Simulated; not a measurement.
# RbTa3P: the cost of one run

Method: DFT PBE, scalar-relativistic, plane waves, PAW.

### Step 1. The starting structure

It takes space group P4mm (No. 99, tetragonal). Conventional cell: a = 4.521 Å, b = 4.521 Å, c = 4.597 Å, α = 90.00°, β = 90.00°, γ = 90.00°. Around Rb (site symmetry 4mm) lie 12 Ta at 3.15 to 3.30 Å. Around Ta (site symmetry 4mm) lie 2 P at 2.10 to 2.50 Å. Ta (site symmetry 2mm) is surrounded by 2 P at 2.27 Å. P (site symmetry 4mm) has 6 Ta at 2.10 to 2.50 Å in its first shell of neighbours.

Coordinates:

```cif
data_structure
_symmetry_space_group_name_H-M 'P 1'
_symmetry_Int_Tables_number 1
_cell_length_a 4.5211
_cell_length_b 4.5211
_cell_length_c 4.5969
_cell_angle_alpha 90.000
_cell_angle_beta 90.000
_cell_angle_gamma 90.000
_cell_volume 93.96
loop_
_atom_site_label
_atom_site_type_symbol
_atom_site_fract_x
_atom_site_fract_y
_atom_site_fract_z
_atom_site_occupancy
Rb1 Rb 0.00000 0.00000 0.01800 1
Ta1 Ta 0.50000 0.50000 0.04400 1
Ta2 Ta 0.50000 0.00000 0.54000 1
Ta3 Ta 0.00000 0.50000 0.54000 1
P1 P 0.50000 0.50000 0.50000 1
```

This is candidate A: KNbO3 type (P4mm, No. 99).

(A quick probe on a coarse mesh, which set the mesh and smearing, is not shown.)

### Step 3. Rough relaxation on the coarse mesh (candidate A)

input.yaml

```yaml
crystal:
  lattice:
    - [4.5211283372, 0.0, 0.0]
    - [0.0, 4.5211283372, 0.0]
    - [0.0, 0.0, 4.5969330415]
  atoms:
    - { symbol: Rb, position: [0.0, 0.0, 0.018] }
    - { symbol: Ta, position: [0.5, 0.5, 0.044] }
    - { symbol: Ta, position: [0.5, 0.0, 0.54] }
    - { symbol: Ta, position: [0.0, 0.5, 0.54] }
    - { symbol: P, position: [0.5, 0.5, 0.5] }
basis:
  ecutwfc: 420
kpoints:
  mp_grid: { grid: [4, 4, 4] }
hamiltonian:
  xc: pbe
scf:
  occupations: { method: gaussian, width: 0.1 }
  lower_state_search: "off"
output:
  forces: true
  stress: true
  eigenvalues: true
relax:
  adjacent_minimum: "off"
  f_tol: 0.04
  max_steps: 70
  cell: { stress_tol: 0.4 }
```

Command:

```sh
> dft run input.yaml --threads 1 --pin off --max-ram 2560MiB --backend cpu --events-out ev --progress --plain --runs-dir out
```

Q: Estimate wall time and peak memory on 1 thread of Intel Xeon Platinum 8488C (Sapphire Rapids), shared host.

About 1.7 min, with a peak of 0.43 GiB.
